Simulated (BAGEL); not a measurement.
# CH5FOSi (SMILES C[SiH](O)F): a chain of runs

Wanted: the energy (HF/cc-pVDZ), then a single-point energy (NEVPT2(2,2)/cc-pVDZ) of CH5FOSi. 

The calculation is run with BAGEL 1.2.2.

1 further run of the same task is left out (set aside as unsound or not needed).

### Step 1. The system as given

The species is CH5FOSi (9 atoms), meant as a singlet with charge 0. SMILES: `C[SiH](O)F`. One bond was lengthened or shortened from a relaxed shape.

Bond lengths: C1–Si2 1.573 Å, Si2–O3 1.634 Å, Si2–F4 1.601 Å, C1–H5 1.093 Å, C1–H6 1.093 Å, C1–H7 1.093 Å, Si2–H8 1.477 Å, O3–H9 0.958 Å. Some angles: C1–Si2–O3 113.2°, C1–Si2–F4 107.2°, O3–Si2–F4 109.7°, C1–Si2–H8 113.7°, O3–Si2–H8 105.4°, F4–Si2–H8 107.6°, Si2–C1–H5 110.5°, Si2–C1–H6 110.6°, Si2–C1–H7 111.4°, Si2–O3–H9 119.0°.

### Step 2. The energy at HF/cc-pVDZ (density fitting with svp-jkfit) (run 1)

Input file input.json:

```json
{ "bagel": [

{
  "title": "molecule",
  "basis": "cc-pvdz.json",
  "df_basis": "svp-jkfit",
  "geometry": [
    { "atom": "C", "xyz": [    -1.53169105,     0.59789234,     0.18526686 ] },
    { "atom": "Si", "xyz": [     1.13137903,    -0.11224973,    -0.92917834 ] },
    { "atom": "O", "xyz": [     3.21215647,    -0.80502333,     1.24495157 ] },
    { "atom": "F", "xyz": [     0.72962326,    -2.49292670,    -2.75370891 ] },
    { "atom": "H", "xyz": [    -2.85468831,     1.05426120,    -1.33331705 ] },
    { "atom": "H", "xyz": [    -1.38599317,     2.24006434,     1.42870665 ] },
    { "atom": "H", "xyz": [    -2.33444671,    -0.96623398,     1.27110349 ] },
    { "atom": "H", "xyz": [     2.29412752,     1.92374119,    -2.44265999 ] },
    { "atom": "H", "xyz": [     2.78659014,    -2.02786510,     2.50993424 ] }
  ]
},

{
  "title": "hf"
},

{
  "title": "print",
  "file": "orbitals.molden",
  "orbitals": true
}

]}
```

The basis set cc-pVDZ is read from a file made from the Basis Set Exchange's data (not shown).

Command:

```bash
BAGEL_NUM_THREADS=1 BAGEL input.json > input.out
```

What it wrote:

```text
* using 1 threads per process

  ===============================================================
  ===============================================================

  *** Geometry ***

  { "atom" : "C", "xyz" : [     -1.531691,      0.597892,      0.185267 ] },
  { "atom" : "Si", "xyz" : [      1.131379,     -0.112250,     -0.929178 ] },
  { "atom" : "O", "xyz" : [      3.212156,     -0.805023,      1.244952 ] },
  { "atom" : "F", "xyz" : [      0.729623,     -2.492927,     -2.753709 ] },
  { "atom" : "H", "xyz" : [     -2.854688,      1.054261,     -1.333317 ] },
  { "atom" : "H", "xyz" : [     -1.385993,      2.240064,      1.428707 ] },
  { "atom" : "H", "xyz" : [     -2.334447,     -0.966234,      1.271103 ] },
  { "atom" : "H", "xyz" : [      2.294128,      1.923741,     -2.442660 ] },
  { "atom" : "H", "xyz" : [      2.786590,     -2.027865,      2.509934 ] },

  Number of auxiliary basis functions:      447

  Since a DF basis is specified, we compute 2- and 3-index integrals:
    o Being stored without compression. Storage requirement is 0.026 GB

  Number of basis functions:       85
  Number of electrons      :       42

    * METHOD: MOLECULE                             0.18

  *** RHF ***

  === Nuclear Repulsion ===
   191.1411985453

      * DIIS with orbital gradients will be used.

  === RHF iteration (cc-pvdz.json) ===
      0       -503.77033635          0.01916471           0.05
      1       -503.99612046          0.01080901           0.05
      2       -504.08230125          0.00159066           0.05
      3       -504.08413261          0.00061796           0.05
      4       -504.08435821          0.00008142           0.05
      5       -504.08436377          0.00002028           0.05
      6       -504.08436415          0.00000952           0.05
      7       -504.08436423          0.00000180           0.05
      8       -504.08436423          0.00000045           0.05
      9       -504.08436423          0.00000014           0.05
     10       -504.08436423          0.00000006           0.05
     11       -504.08436423          0.00000002           0.05
     12       -504.08436423          0.00000000           0.05
    * SCF iteration converged.

    * Permanent dipole moment:
           (    0.800608,    -0.224489,    -0.819250) a.u.

    * METHOD: HF                                   0.79

    * METHOD: PRINT                                0.01

  ===============================================================
```

Wall time 1.1 s (1 thread of Arm Neoverse V2, shared host); peak memory 0.11 GiB.

### Step 3. The energy at NEVPT2(2,2)/cc-pVDZ (density fitting with svp-jkfit) (run 2)

input.json, as its differences from that of step 2:

```diff
@@ -24,2 +24,13 @@
 {
+  "title": "nevpt2",
+  "nstate": 1,
+  "nact": 2,
+  "nclosed": 20,
+  "active": [11, 23],
+  "maxiter": 200,
+  "natocc": true,
+  "ncore": 8
+},
+
+{
   "title": "print",
```

The basis set cc-pVDZ is read from a file made from the Basis Set Exchange's data (not shown).

Command:

```bash
BAGEL_NUM_THREADS=1 BAGEL input.json > input.out
```

What it wrote:

```text
* using 1 threads per process

  ===============================================================
  ===============================================================

  *** Geometry ***

  { "atom" : "C", "xyz" : [     -1.531691,      0.597892,      0.185267 ] },
  { "atom" : "Si", "xyz" : [      1.131379,     -0.112250,     -0.929178 ] },
  { "atom" : "O", "xyz" : [      3.212156,     -0.805023,      1.244952 ] },
  { "atom" : "F", "xyz" : [      0.729623,     -2.492927,     -2.753709 ] },
  { "atom" : "H", "xyz" : [     -2.854688,      1.054261,     -1.333317 ] },
  { "atom" : "H", "xyz" : [     -1.385993,      2.240064,      1.428707 ] },
  { "atom" : "H", "xyz" : [     -2.334447,     -0.966234,      1.271103 ] },
  { "atom" : "H", "xyz" : [      2.294128,      1.923741,     -2.442660 ] },
  { "atom" : "H", "xyz" : [      2.786590,     -2.027865,      2.509934 ] },

  Number of auxiliary basis functions:      447

  Since a DF basis is specified, we compute 2- and 3-index integrals:
    o Being stored without compression. Storage requirement is 0.026 GB

  Number of basis functions:       85
  Number of electrons      :       42

    * METHOD: MOLECULE                             0.17

  *** RHF ***

  === Nuclear Repulsion ===
   191.1411985453

      * DIIS with orbital gradients will be used.

  === RHF iteration (cc-pvdz.json) ===
      0       -503.77033635          0.01916471           0.05
      1       -503.99612046          0.01080901           0.05
      2       -504.08230125          0.00159066           0.05
      3       -504.08413261          0.00061796           0.05
      4       -504.08435821          0.00008142           0.05
      5       -504.08436377          0.00002028           0.05
      6       -504.08436415          0.00000952           0.05
      7       -504.08436423          0.00000180           0.05
      8       -504.08436423          0.00000045           0.05
      9       -504.08436423          0.00000014           0.05
     10       -504.08436423          0.00000006           0.05
     11       -504.08436423          0.00000002           0.05
     12       -504.08436423          0.00000000           0.05
    * SCF iteration converged.

    * Permanent dipole moment:
           (    0.800608,    -0.224489,    -0.819250) a.u.

    * METHOD: HF                                   0.79

    * freezing 8 orbitals
  ---------------------------
      CASSCF calculation
  ---------------------------

    ==== Active orbitals : =====
         Orbital 11
         Orbital 23
    ============================

    * nstate   :      1
    * nclosed  :     20
    * nact     :      2
    * nvirt    :     63
  === CASSCF iteration (cc-pvdz.json) ===

    * Using the second-order algorithm

      0  0      -504.08442038     1.56e-05      0.02

      1  0      -504.08547383     1.57e-04      0.20

      2  0      -504.08759811     2.04e-04      0.24

      3  0      -504.08868646     1.96e-04      0.29

      4  0      -504.09004968     2.06e-04      0.28

      5  0      -504.09115194     1.89e-04      0.26

      6  0      -504.09221062     1.61e-04      0.27

      7  0      -504.09405450     2.01e-04      0.27

      8  0      -504.09779197     1.11e-03      0.27

      9  0      -504.09931282     9.96e-05      0.30

     10  0      -504.09933363     1.42e-05      0.29

     11  0      -504.09933396     2.01e-06      0.30

     12  0      -504.09933396     2.72e-07      0.29

     13  0      -504.09933396     4.25e-08      0.31

     14  0      -504.09933396     8.32e-09      0.25

    * Second-order optimization converged. *

     guess   0:   closed 1.                   open ..

  === FCI iteration ===

      0  0      -504.08419173     8.14e-02      0.00
      1  0      -504.09932752     1.28e-03      0.00
      2  0 *    -504.09933396     7.33e-16      0.00

     * ci vector, state   0, <S^2> = 0.0000
       2.     0.9957053641
       .2    -0.0925787656

  === DF-NEVPT2 calculation ===

    * 3-index integral transformation done
    * assembly done

      NEVPT2 correlation energy:   -0.6009802237      0.17

          (+0)     -0.5435103020
          (+0)'    -0.0150110834
          (+1)     -0.0045639274
          (+1)'    -0.0000000000
          (+2)     -0.0002638067
          (-1)     -0.0283815005
          (-1)'     0.0000000000
          (-2)     -0.0092496037

      NEVPT2 total energy:       -504.7003141848

    * METHOD: NEVPT2                               4.22

    * METHOD: PRINT                                0.01

  ===============================================================
```

It took 5.4 s on 1 thread of Arm Neoverse V2, shared host; peak memory 0.14 GiB.

### Step 4. What came out

```
                                quantity          value
         run 1, HF/cc-pVDZ: total energy  -504.08436 Eh
        run 1, HF/cc-pVDZ: dipole moment         2.97 D
          run 1, HF/cc-pVDZ: HOMO energy      -12.79 eV
          run 1, HF/cc-pVDZ: LUMO energy        4.58 eV
        run 1, HF/cc-pVDZ: HOMO–LUMO gap       17.37 eV
run 2, NEVPT2(2,2)/cc-pVDZ: total energy  -504.70031 Eh
```
